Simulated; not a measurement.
# LiRh: substituted relatives

Program: an electronic-structure code. Level of theory: DFT PBE, scalar-relativistic, plane waves, PAW. These are calculated values, not measurements.

## 1. The structure to begin with

Symmetry: P-6m2, No. 187, hexagonal system. Conventional cell: a = 2.664 Å, b = 2.664 Å, c = 4.360 Å, α = 90.00°, β = 90.00°, γ = 120.00°. Around Li (site symmetry -6m2) lie 6 Li at 2.66 Å and 6 Rh at 2.67 Å. Rh (site symmetry -6m2) has 6 Rh at 2.66 Å and 6 Li at 2.67 Å as nearest neighbours.

Structure file:

```cif
data_structure
_symmetry_space_group_name_H-M 'P-6m2'
_symmetry_Int_Tables_number 187
_cell_length_a 2.6636
_cell_length_b 2.6636
_cell_length_c 4.3599
_cell_angle_alpha 90.000
_cell_angle_beta 90.000
_cell_angle_gamma 120.000
_cell_volume 26.79
loop_
_atom_site_label
_atom_site_type_symbol
_atom_site_symmetry_multiplicity
_atom_site_Wyckoff_symbol
_atom_site_fract_x
_atom_site_fract_y
_atom_site_fract_z
_atom_site_occupancy
Li1 Li 1 b 0.00000 0.00000 0.50000 1
Rh1 Rh 1 e 0.66667 0.33333 0.00000 1
```

It goes back to a database entry, which need not be the stable form.

This cell was relaxed beforehand with the same method: volume 13.39 Å³/atom, gap on the mesh none (metal).

## 2. Li → Tl: the starting cell

TlRh starts from the relaxed positions of LiRh, with all lengths scaled by 1.042 from the atoms' radii.

## 3. A first look on a coarse mesh (TlRh)

The input, input.yaml:

```yaml
crystal:
  lattice:
    - [2.7761675226, 0.0, 0.0]
    - [-1.3880837613, 2.4042315997, 0.0]
    - [0.0, 0.0, 4.5442202461]
  atoms:
    - { symbol: Tl, position: [0.0, 0.0, 0.5] }
    - { symbol: Rh, position: [0.6666666667, 0.3333333333, 0.0] }
basis:
  ecutwfc: 420
kpoints:
  mp_grid: { grid: [9, 9, 4] }
hamiltonian:
  xc: pbe
scf:
  occupations: { method: gaussian, width: 0.1 }
output:
  forces: true
  stress: true
  eigenvalues: true
```

What time and memory should one allow on 1 thread of an Arm CPU, shared host?

About 1.6 s, with a peak of 0.29 GiB.
